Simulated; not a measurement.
**PaBr3 (BiF3 type): the equilibrium volume**

At what volume is PaBr3 (BiF3 type) free of pressure? The start comes from a prototype table, not from a measured structure.

Program: an electronic-structure code. Level of theory: DFT PBEsol, scalar-relativistic, plane waves, PAW. These are calculated values, not measurements.

## (1) Starting point

The structure is cubic, space group Fm-3m (No. 225). The conventional cell has a = 7.383 Å, b = 7.383 Å, c = 7.383 Å, α = 90.00°, β = 90.00°, γ = 90.00°. Pa (site symmetry m-3m) has 8 Br at 3.20 Å as nearest neighbours. Br (site symmetry m-3m) has 8 Br at 3.20 Å as nearest neighbours. Br (site symmetry -43m) has 4 Pa at 3.20 Å and 4 Br at 3.20 Å as nearest neighbours.

Coordinates:

```cif
data_structure
_symmetry_space_group_name_H-M 'Fm-3m'
_symmetry_Int_Tables_number 225
_cell_length_a 7.3831
_cell_length_b 7.3831
_cell_length_c 7.3831
_cell_angle_alpha 90.000
_cell_angle_beta 90.000
_cell_angle_gamma 90.000
_cell_volume 402.45
loop_
_atom_site_label
_atom_site_type_symbol
_atom_site_symmetry_multiplicity
_atom_site_Wyckoff_symbol
_atom_site_fract_x
_atom_site_fract_y
_atom_site_fract_z
_atom_site_occupancy
Pa1 Pa 4 a 0.00000 0.00000 0.00000 1
Br1 Br 4 b 0.50000 0.00000 0.00000 1
Br2 Br 8 c 0.25000 0.75000 0.75000 1
```

Starting moments: Pa 2.00 μB.

## (2) At the starting volume

File input.yaml:

```yaml
crystal:
  lattice:
    - [0.0, 3.6915405076, 3.6915405076]
    - [3.6915405076, 0.0, 3.6915405076]
    - [3.6915405076, 3.6915405076, 0.0]
  atoms:
    - { symbol: Pa, position: [0.0, 0.0, 0.0], spin: 2.0 }
    - { symbol: Br, position: [0.5, 0.5, 0.5] }
    - { symbol: Br, position: [0.25, 0.25, 0.25] }
    - { symbol: Br, position: [0.75, 0.75, 0.75] }
basis:
  ecutwfc: 420
  ecutrho_ratio: 4
kpoints:
  mp_grid: { grid: [8, 8, 8] }
hamiltonian:
  xc: pbesol
scf:
  occupations: { method: gaussian, width: 0.05 }
output:
  forces: true
  stress: true
  eigenvalues: true
  populations: true
magnetization:
  spin_polarized: true
```

What it wrote:

```text
Warning: RAYON_NUM_THREADS=4 ignored (pool sized by the plan → 4); use --threads N
Pa: projections on atomic orbitals take those of the free atom [Xe 4f14 5d10] 5f2 6s2 6p6 6d1 7s2, of charge +0.00 (hamiltonian.pseudopotentials.projection_atoms); the dataset's partial waves leave at most 6.5e-5 of an orbital's norm unspanned inside its sphere
band count auto-derived: 27 (N_el = 34.0; filled up to band 17; 22 by the electrons, moments and atoms)
Engine: dft, x86_64-unknown-linux-gnu
Pseudopotentials: kind: paw
Pseudopotential: Pa, paw, valence charge 13, recommended cutoff 420 eV (normal), Pa.paw
Pseudopotential: Br, paw, valence charge 7, recommended cutoff 420 eV (normal), Br.paw
Functional definition: PBEsol
  exchange = pbesol_x
  correlation = pbesol_c
Crystal: 4 atoms, lattice volume = 100.613 Å³
Basis set: ecut = 420 eV, 1989 PW (Γ), exchange–correlation on 72×72×72 points (8 copies of the dense FFT grid, shifted against one another)
Bands: 27, of which v1, the nominal top of the filled ones, is band 17 counted from 1 (16 counted from 0)
Symmetry: 48 space group operations
Space group: Fm-3m (ITA 225), of the structure as read, at distance tolerance 4.7e-5 Å
Magnetic group: BNS 225.116 (UNI 1618), of the structure as read, at distance tolerance 4.7e-5 Å
k-points: 29 of 512
Non-local potential: Pa, projectors of the file, l = 0: 3, l = 1: 2, l = 2: 2, l = 3: 3
Non-local potential: Br, projectors of the file, l = 0: 2, l = 1: 2, l = 2: 2
PAW form: soft (Blöchl's): semilocal exchange-correlation on the pseudo side does not see the compensation charge
PAW frozen core: Pa, regenerated for the run's functional, and the local potential with it (the file was generated under x = pbe(κ = 0.804, μ = 0.2195149727645171), c = pbe(β = 0.06672455060314922))
PAW frozen core: Br, regenerated for the run's functional, and the local potential with it (the file was generated under x = pbe(κ = 0.804, μ = 0.2195149727645171), c = pbe(β = 0.06672455060314922))
PAW one-centre angular grid: Pa, 590 points (default); XC on 64 Gauss nodes
PAW one-centre angular grid: Br, 110 points (default); XC on 64 Gauss nodes
Initial density: superposition of atomic densities (chi_scale 0.1, normalization cell, long waves kept (reshape's long-wave potential 0.00 eV rms))
Starting moments: Σ|m| = 2 μB on 1 of 4 sites
Initial wavefunctions: pseudopotential atomic-orbital guess
Functional: x = pbesol(κ = 0.804, μ = 0.12345679012345678), c = pbesol(β = 0.046)
SCF iter   1: F=—  HF=-21678.908646 eV  |F-HF|=—  |Δ(HF+E_count)|=         —  Δρ=1.57e-2 (↑1.57e-2 ↓1.20e-2)  dr2=1.25e0  dr2_m=1.69e-2  M=1.719 μB ∫|m|=1.958 μB  β_m=0.30  ethr=3.10e-3  ⟨swp⟩=6.2  Hψ=6995  notcnv=0
Mixer restart at iter 1: flushing history
preconditioner: auto → Kerker (q_TF=auto, 2.277 Å⁻¹)  [metal: Δε(μ)=0.003 eV  Ē_g=7.735 eV  σ=0.050 eV  W_gap=0.03  n_scr=14 (ndim 8)  ℏωp=18.9 eV  f_vac=0.000  D(μ)=15.70/eV (n_scr^D=258)]
spin=Collinear: Kerker preconditioning applied to the charge; magnetization (m = ρ↑ − ρ↓) channel mixes plain (no charge-response kernel on spin).
SCF iter   2: F=—  HF=-21679.029617 eV  |F-HF|=—  |Δ(HF+E_count)|=   1.21e-1  Δρ=1.30e-2 (↑1.30e-2 ↓8.45e-3)  dr2=7.06e-1  dr2_m=1.63e-2  M=1.727 μB ∫|m|=1.954 μB  β_m=0.62  ethr=3.10e-3  ⟨swp⟩=2.0  Hψ=2389  notcnv=0  defer=113
SCF iter   3: F=—  HF=-21679.503257 eV  |F-HF|=—  |Δ(HF+E_count)|=   4.74e-1  Δρ=8.55e-3 (↑8.55e-3 ↓1.73e-3)  dr2=1.28e-1  dr2_m=1.32e-2  M=1.864 μB ∫|m|=2.043 μB  β_m=0.77  ethr=2.08e-3  ⟨swp⟩=2.8  Hψ=3129  notcnv=0  defer=124
SCF iter   4: F=—  HF=-21679.623868 eV  |F-HF|=—  |Δ(HF+E_count)|=   1.21e-1  Δρ=2.91e-3 (↑2.91e-3 ↓1.37e-3)  dr2=6.66e-3  dr2_m=2.29e-3  M=1.991 μB ∫|m|=2.152 μB  β_m=0.84  ethr=3.76e-4  ⟨swp⟩=3.5  Hψ=3753  notcnv=0  defer=138
SCF iter   5: F=—  HF=-21679.637585 eV  |F-HF|=—  |Δ(HF+E_count)|=   1.37e-2  Δρ=5.95e-4 (↑5.95e-4 ↓4.19e-4)  dr2=1.55e-3  dr2_m=2.66e-5  M=1.969 μB ∫|m|=2.138 μB  β_m=0.92  ethr=1.96e-5  ⟨swp⟩=2.5  Hψ=3261  notcnv=0  defer=145
SCF iter   6: F=—  HF=-21679.637316 eV  |F-HF|=—  |Δ(HF+E_count)|=   2.69e-4  Δρ=2.26e-4 (↑2.26e-4 ↓1.31e-4)  dr2=9.89e-5  dr2_m=8.83e-6  M=1.969 μB ∫|m|=2.140 μB  β_m=0.96  ethr=4.57e-6  ⟨swp⟩=2.3  Hψ=2654  notcnv=0  defer=138
SCF iter   7: F=—  HF=-21679.637509 eV  |F-HF|=—  |Δ(HF+E_count)|=   1.93e-4  Δρ=4.88e-5 (↑4.88e-5 ↓3.42e-5)  dr2=5.80e-6  dr2_m=6.34e-7  M=1.968 μB ∫|m|=2.138 μB  β_m=0.93  ethr=2.91e-7  ⟨swp⟩=2.0  Hψ=2725  notcnv=0  defer=137
SCF iter   8: F=—  HF=-21679.637509 eV  |F-HF|=—  |Δ(HF+E_count)|=   9.33e-7  Δρ=1.98e-5 (↑1.98e-5 ↓8.24e-6)  dr2=4.96e-7  dr2_m=1.08e-7  M=1.967 μB ∫|m|=2.139 μB  β_m=0.96  ethr=1.71e-8  ⟨swp⟩=3.0  Hψ=2395  notcnv=0  defer=137
SCF iter   9: F=—  HF=-21679.637509 eV  |F-HF|=—  |Δ(HF+E_count)|=   7.54e-7  Δρ=2.41e-6 (↑2.41e-6 ↓1.49e-6)  dr2=1.42e-8  dr2_m=6.89e-10  M=1.968 μB ∫|m|=2.139 μB  β_m=0.98  ethr=1.46e-9  ⟨swp⟩=2.0  Hψ=2574  notcnv=0  defer=137
SCF iter  10: F=-21679.637509 eV  HF=-21679.637509 eV  |F-HF|=3.78e-10  |Δ(HF+E_count)|=   1.49e-8  Δρ=9.90e-7 (↑9.90e-7 ↓3.17e-7)  dr2=1.07e-9  dr2_m=2.58e-10  M=1.968 μB ∫|m|=2.139 μB  ethr=4.16e-11  ⟨swp⟩=8.8  Hψ=7362  notcnv=0
SCF 1 converged in 10 iterations: F = -21679.637509 eV  dr2 = 1.07e-9
SCF converged after 10 iterations
Magnetization: 1.9676 μB (17.9838 up, 16.0162 down)
Absolute magnetization: 2.1383 μB (∫|ρ↑−ρ↓|, with the PAW one-centre terms)
Spin contamination: 0.0066 ħ² per cell (⟨S²⟩ above its minimum at these occupations)
Per-site moments (μB) at R_I (Å): [(1.7250741009608983, 1.3187492417058717), (-0.03118983389571736, 1.318749241705872), (-0.012263583044801973, 1.318749241705872), (-0.012263583044801792, 1.3187492417058717)]
Free energy (F): -21679.637509 eV
Harris-Foulkes:  -21679.637509 eV  (|F-HF|=3.78e-10)
Internal energy: -21679.619128 eV  (E = F + TS)
E sigma→0 (E₀):  -21679.628318 eV
Entropy (-TS):   -0.018382 eV (-4.595 meV/atom)
Fermi energy:    11.072137 eV
--- Per-component energies (eV) ---
  E_band       = -9.935973
  E_kinetic    = 644.289465
  E_local      = -931.953148  (includes V_loc(G=0)·N_el)
  E_nonlocal   = 427.144024
  E_hartree    = 244.063321
  E_xc         = -1011.146314
  E_vxc        = -481.197098  (∫ρ·V_xc dr)
  E_paw        = -18904.107430  (= ΣΔE_a)
  E_vpaw       = -156.346635  (= ΣTr[D̂ρ^β])
  E_aug_tail   = 0.000002  (compensation charges beyond the density's cutoff)
  E_ewald      = -2148.343622
  E_core_change = 0.434573  (= ΣΔE_core)
  E_smearing   = -0.018382  (= −TS)
  E_closure    = 0.000000  (closes the sum)
  Σ components = -21679.637509   (vs F -21679.637509, Δ=0.00e0)
--- Forces (eV/Å), atoms counted from 1 ---
  atom   1  Pa    -0.00000000     0.00000000     0.00000000
  atom   2  Br     0.00000000    -0.00000000     0.00000000
  atom   3  Br     0.00000000    -0.00000000     0.00000000
  atom   4  Br    -0.00000000    -0.00000000     0.00000000
  max |Σ_I F_I| component: 9.25e-18 eV/Å
--- Stress (GPa, compression-positive) ---
       -2.176931       0.000000      -0.000000
       -0.000000      -2.176931      -0.000000
       -0.000000       0.000000      -2.176931
  P = ⅓ Tr σ = -2.1769 GPa (-21.769 kbar)
--- Band table (eV; the first three rows and the last of 58) ---
  k-point 0 ↑: bands = ["-31.9488", "-8.6735", "-8.6735", "-8.6735", "-6.6689", "-5.3656", "-4.1144", "4.5724", "4.5724", "4.5724", "5.6689", "5.6689", "5.6689", "8.2622", "8.2622", "8.2622", "10.4979", "10.4979", "11.1013", "11.1013", "11.1013", "11.6408", "11.6959", "11.6959", "11.6959", "12.1604", "14.8159"]
  k-point 1 ↑: bands = ["-31.9486", "-8.7263", "-8.6756", "-8.6756", "-6.5464", "-5.4004", "-4.1719", "4.5438", "4.5747", "4.5747", "5.6631", "5.6631", "6.0807", "7.7495", "8.2287", "8.2287", "10.6928", "10.6928", "11.1028", "11.1227", "11.1227", "11.6372", "11.6593", "11.7413", "11.7413", "12.7298", "14.5739"]
  k-point 2 ↑: bands = ["-31.9482", "-8.8355", "-8.6808", "-8.6808", "-6.2601", "-5.4755", "-4.3199", "4.5416", "4.5416", "4.6872", "5.7301", "5.7301", "6.2698", "7.5998", "8.1199", "8.1199", "10.9455", "10.9455", "11.1063", "11.2800", "11.2800", "11.5778", "11.6430", "12.0062", "12.0062", "13.3404", "13.9246"]
  k-point 28 ↓: bands = ["-30.9784", "-8.1006", "-8.1006", "-7.9087", "-5.4960", "-5.4960", "-4.8551", "3.5977", "5.1705", "5.1705", "5.5443", "6.7912", "6.9790", "8.0821", "8.0821", "8.2089", "11.9177", "12.0842", "12.0842", "12.2265", "12.2502", "12.2502", "12.3383", "12.4672", "12.8052", "13.2291", "13.2291"]
--- Löwdin populations: 4 sites ---
  site symbol       q [e]    m [muB]
     0     Pa     12.7011     2.0611
     1     Br      7.2547    -0.0410
     2     Br      6.9443    -0.0393
     3     Br      6.9443    -0.0393
  spilling = 0.004578 (of n_electrons = 34.000000)
```

It took 25 s on 4 threads of an x86-64 CPU, shared host; peak memory 0.53 GiB.

Read off: volume 25.153 Å³/atom, pressure -2.18 GPa, no gap, moments in the atoms' spheres Pa 1.73 μB.

## (3) Stepping to 24.788 Å³/atom

input.yaml, as its differences from that of step 2:

```diff
@@ -2,7 +2,7 @@
   lattice:
-    - [0.0, 3.6915405076, 3.6915405076]
-    - [3.6915405076, 0.0, 3.6915405076]
-    - [3.6915405076, 3.6915405076, 0.0]
+    - [0.0, 3.6735951297, 3.6735951297]
+    - [3.6735951297, 0.0, 3.6735951297]
+    - [3.6735951297, 3.6735951297, 0.0]
   atoms:
-    - { symbol: Pa, position: [0.0, 0.0, 0.0], spin: 2.0 }
+    - { symbol: Pa, position: [0.0, 0.0, 0.0], spin: 1.9 }
     - { symbol: Br, position: [0.5, 0.5, 0.5] }
```

What it wrote:

```text
Warning: RAYON_NUM_THREADS=4 ignored (pool sized by the plan → 4); use --threads N
Pa: projections on atomic orbitals take those of the free atom [Xe 4f14 5d10] 5f2 6s2 6p6 6d1 7s2, of charge +0.00 (hamiltonian.pseudopotentials.projection_atoms); the dataset's partial waves leave at most 6.5e-5 of an orbital's norm unspanned inside its sphere
band count auto-derived: 27 (N_el = 34.0; filled up to band 17; 22 by the electrons, moments and atoms)
Engine: dft, x86_64-unknown-linux-gnu
Pseudopotentials: kind: paw
Pseudopotential: Pa, paw, valence charge 13, recommended cutoff 420 eV (normal), Pa.paw
Pseudopotential: Br, paw, valence charge 7, recommended cutoff 420 eV (normal), Br.paw
Functional definition: PBEsol
  exchange = pbesol_x
  correlation = pbesol_c
Crystal: 4 atoms, lattice volume = 99.153 Å³
Basis set: ecut = 420 eV, 1917 PW (Γ), exchange–correlation on 72×72×72 points (8 copies of the dense FFT grid, shifted against one another)
Bands: 27, of which v1, the nominal top of the filled ones, is band 17 counted from 1 (16 counted from 0)
Symmetry: 48 space group operations
Space group: Fm-3m (ITA 225), of the structure as read, at distance tolerance 4.6e-5 Å
Magnetic group: BNS 225.116 (UNI 1618), of the structure as read, at distance tolerance 4.6e-5 Å
k-points: 29 of 512
Non-local potential: Pa, projectors of the file, l = 0: 3, l = 1: 2, l = 2: 2, l = 3: 3
Non-local potential: Br, projectors of the file, l = 0: 2, l = 1: 2, l = 2: 2
PAW form: soft (Blöchl's): semilocal exchange-correlation on the pseudo side does not see the compensation charge
PAW frozen core: Pa, regenerated for the run's functional, and the local potential with it (the file was generated under x = pbe(κ = 0.804, μ = 0.2195149727645171), c = pbe(β = 0.06672455060314922))
PAW frozen core: Br, regenerated for the run's functional, and the local potential with it (the file was generated under x = pbe(κ = 0.804, μ = 0.2195149727645171), c = pbe(β = 0.06672455060314922))
PAW one-centre angular grid: Pa, 590 points (default); XC on 64 Gauss nodes
PAW one-centre angular grid: Br, 110 points (default); XC on 64 Gauss nodes
Initial density: superposition of atomic densities (chi_scale 0.1, normalization cell, long waves kept (reshape's long-wave potential 0.00 eV rms))
Starting moments: Σ|m| = 1.9 μB on 1 of 4 sites
Initial wavefunctions: pseudopotential atomic-orbital guess
Functional: x = pbesol(κ = 0.804, μ = 0.12345679012345678), c = pbesol(β = 0.046)
SCF iter   1: F=—  HF=-21678.962851 eV  |F-HF|=—  |Δ(HF+E_count)|=         —  Δρ=1.59e-2 (↑1.59e-2 ↓1.21e-2)  dr2=1.31e0  dr2_m=1.49e-2  M=1.710 μB ∫|m|=1.923 μB  β_m=0.30  ethr=3.10e-3  ⟨swp⟩=6.2  Hψ=7038  notcnv=0
Mixer restart at iter 1: flushing history
preconditioner: auto → Kerker (q_TF=auto, 2.283 Å⁻¹)  [metal: Δε(μ)=0.006 eV  Ē_g=7.789 eV  σ=0.050 eV  W_gap=0.07  n_scr=14 (ndim 8)  ℏωp=19.0 eV  f_vac=0.000  D(μ)=15.11/eV (n_scr^D=258)]
spin=Collinear: Kerker preconditioning applied to the charge; magnetization (m = ρ↑ − ρ↓) channel mixes plain (no charge-response kernel on spin).
SCF iter   2: F=—  HF=-21679.075619 eV  |F-HF|=—  |Δ(HF+E_count)|=   1.13e-1  Δρ=1.30e-2 (↑1.30e-2 ↓8.52e-3)  dr2=7.33e-1  dr2_m=1.45e-2  M=1.719 μB ∫|m|=1.925 μB  β_m=0.64  ethr=3.10e-3  ⟨swp⟩=2.0  Hψ=2386  notcnv=0  defer=119
SCF iter   3: F=—  HF=-21679.537798 eV  |F-HF|=—  |Δ(HF+E_count)|=   4.62e-1  Δρ=8.39e-3 (↑8.39e-3 ↓1.75e-3)  dr2=1.21e-1  dr2_m=1.23e-2  M=1.836 μB ∫|m|=2.012 μB  β_m=0.81  ethr=2.15e-3  ⟨swp⟩=2.8  Hψ=3155  notcnv=0  defer=132
SCF iter   4: F=—  HF=-21679.631113 eV  |F-HF|=—  |Δ(HF+E_count)|=   9.33e-2  Δρ=3.40e-3 (↑3.40e-3 ↓1.33e-3)  dr2=9.27e-3  dr2_m=2.74e-3  M=1.984 μB ∫|m|=2.137 μB  β_m=0.84  ethr=3.57e-4  ⟨swp⟩=3.5  Hψ=3791  notcnv=0  defer=138
SCF iter   5: F=—  HF=-21679.654073 eV  |F-HF|=—  |Δ(HF+E_count)|=   2.30e-2  Δρ=5.15e-4 (↑5.15e-4 ↓4.29e-4)  dr2=1.04e-3  dr2_m=1.98e-5  M=1.957 μB ∫|m|=2.121 μB  β_m=0.92  ethr=2.73e-5  ⟨swp⟩=2.6  Hψ=3328  notcnv=0  defer=143
SCF iter   6: F=—  HF=-21679.654096 eV  |F-HF|=—  |Δ(HF+E_count)|=   2.37e-5  Δρ=1.88e-4 (↑1.88e-4 ↓1.26e-4)  dr2=7.91e-5  dr2_m=5.61e-6  M=1.956 μB ∫|m|=2.124 μB  β_m=0.96  ethr=3.07e-6  ⟨swp⟩=2.6  Hψ=2527  notcnv=0  defer=138
SCF iter   7: F=—  HF=-21679.654229 eV  |F-HF|=—  |Δ(HF+E_count)|=   1.33e-4  Δρ=2.54e-5 (↑2.54e-5 ↓2.12e-5)  dr2=2.21e-6  dr2_m=8.13e-8  M=1.953 μB ∫|m|=2.122 μB  β_m=0.98  ethr=2.33e-7  ⟨swp⟩=2.0  Hψ=2591  notcnv=0  defer=138
SCF iter   8: F=—  HF=-21679.654232 eV  |F-HF|=—  |Δ(HF+E_count)|=   2.44e-6  Δρ=9.87e-6 (↑9.87e-6 ↓5.40e-6)  dr2=2.16e-7  dr2_m=3.12e-8  M=1.952 μB ∫|m|=2.121 μB  β_m=0.99  ethr=6.50e-9  ⟨swp⟩=2.7  Hψ=2669  notcnv=0  defer=138
SCF iter   9: F=—  HF=-21679.654232 eV  |F-HF|=—  |Δ(HF+E_count)|=   2.82e-7  Δρ=2.02e-6 (↑2.02e-6 ↓1.29e-6)  dr2=2.74e-9  dr2_m=1.92e-9  M=1.952 μB ∫|m|=2.120 μB  β_m=1.00  ethr=6.36e-10  ⟨swp⟩=2.0  Hψ=2590  notcnv=0  defer=138
SCF iter  10: F=-21679.654232 eV  HF=-21679.654232 eV  |F-HF|=1.13e-10  |Δ(HF+E_count)|=   6.64e-9  Δρ=3.94e-7 (↑3.94e-7 ↓2.70e-7)  dr2=3.41e-10  dr2_m=4.10e-11  M=1.952 μB ∫|m|=2.120 μB  ethr=8.07e-12  ⟨swp⟩=8.3  Hψ=6978  notcnv=0
SCF 1 converged in 10 iterations: F = -21679.654232 eV  dr2 = 3.41e-10
SCF converged after 10 iterations
Magnetization: 1.9516 μB (17.9758 up, 16.0242 down)
Absolute magnetization: 2.1195 μB (∫|ρ↑−ρ↓|, with the PAW one-centre terms)
Spin contamination: 0.0066 ħ² per cell (⟨S²⟩ above its minimum at these occupations)
Per-site moments (μB) at R_I (Å): [(1.7037380181857888, 1.312338516034833), (-0.03084490329508801, 1.312338516034833), (-0.0113419233650999, 1.312338516034833), (-0.011341923365099532, 1.312338516034833)]
Free energy (F): -21679.654232 eV
Harris-Foulkes:  -21679.654232 eV  (|F-HF|=1.13e-10)
Internal energy: -21679.636250 eV  (E = F + TS)
E sigma→0 (E₀):  -21679.645241 eV
Entropy (-TS):   -0.017982 eV (-4.496 meV/atom)
Fermi energy:    11.297891 eV
--- Per-component energies (eV) ---
  E_band       = -3.594007
  E_kinetic    = 645.177069
  E_local      = -917.664522  (includes V_loc(G=0)·N_el)
  E_nonlocal   = 426.772182
  E_hartree    = 239.998953
  E_xc         = -1011.691911
  E_vxc        = -481.905061  (∫ρ·V_xc dr)
  E_paw        = -18903.824396  (= ΣΔE_a)
  E_vpaw       = -155.971328  (= ΣTr[D̂ρ^β])
  E_aug_tail   = 0.000003  (compensation charges beyond the density's cutoff)
  E_ewald      = -2158.838202
  E_core_change = 0.434573  (= ΣΔE_core)
  E_smearing   = -0.017982  (= −TS)
  E_closure    = 0.000000  (closes the sum)
  Σ components = -21679.654232   (vs F -21679.654232, Δ=0.00e0)
--- Forces (eV/Å), atoms counted from 1 ---
  atom   1  Pa    -0.00000000     0.00000000     0.00000000
  atom   2  Br     0.00000000    -0.00000000    -0.00000000
  atom   3  Br     0.00000000    -0.00000000     0.00000000
  atom   4  Br     0.00000000     0.00000000     0.00000000
  max |Σ_I F_I| component: 1.85e-17 eV/Å
--- Stress (GPa, compression-positive) ---
       -1.491593       0.000000       0.000000
        0.000000      -1.491593       0.000000
        0.000000      -0.000000      -1.491593
  P = ⅓ Tr σ = -1.4916 GPa (-14.916 kbar)
--- Band table (eV; the first three rows and the last of 58) ---
  k-point 0 ↑: bands = ["-31.7183", "-8.4451", "-8.4451", "-8.4451", "-6.5376", "-5.1807", "-3.9184", "4.7099", "4.7099", "4.7099", "5.8166", "5.8166", "5.8166", "8.4780", "8.4780", "8.4780", "10.6763", "10.6763", "11.3289", "11.3289", "11.3289", "11.8679", "11.9303", "11.9303", "11.9303", "12.4777", "15.1178"]
  k-point 1 ↑: bands = ["-31.7181", "-8.5041", "-8.4474", "-8.4474", "-6.4068", "-5.2169", "-3.9785", "4.6819", "4.7118", "4.7118", "5.8120", "5.8120", "6.2431", "7.9532", "8.4420", "8.4420", "10.8791", "10.8791", "11.3305", "11.3486", "11.3486", "11.8641", "11.8928", "11.9754", "11.9754", "13.0501", "14.8759"]
  k-point 2 ↑: bands = ["-31.7177", "-8.6240", "-8.4530", "-8.4530", "-6.1049", "-5.2940", "-4.1332", "4.6760", "4.6760", "4.8344", "5.8858", "5.8858", "6.4576", "7.7832", "8.3254", "8.3254", "11.1577", "11.1577", "11.3341", "11.4987", "11.4987", "11.8089", "11.8702", "12.2384", "12.2384", "13.6323", "14.2328"]
  k-point 28 ↓: bands = ["-30.7576", "-7.9025", "-7.9025", "-7.6940", "-5.3020", "-5.3020", "-4.6946", "3.7219", "5.3259", "5.3259", "5.7270", "6.9792", "7.1692", "8.2791", "8.2791", "8.4034", "12.1332", "12.2972", "12.2972", "12.4388", "12.4680", "12.4680", "12.5628", "12.6908", "13.0413", "13.4815", "13.4815"]
--- Löwdin populations: 4 sites ---
  site symbol       q [e]    m [muB]
     0     Pa     12.7380     2.0435
     1     Br      7.2435    -0.0409
     2     Br      6.9296    -0.0390
     3     Br      6.9296    -0.0390
  spilling = 0.004687 (of n_electrons = 34.000000)
```

Run time: 24 s. Hardware: 4 threads of an x86-64 CPU, shared host; peak memory 0.54 GiB.

This gives: volume 24.788 Å³/atom, pressure -1.49 GPa, no gap, moments in the atoms' spheres Pa 1.70 μB.

[end of part 1 of 2]
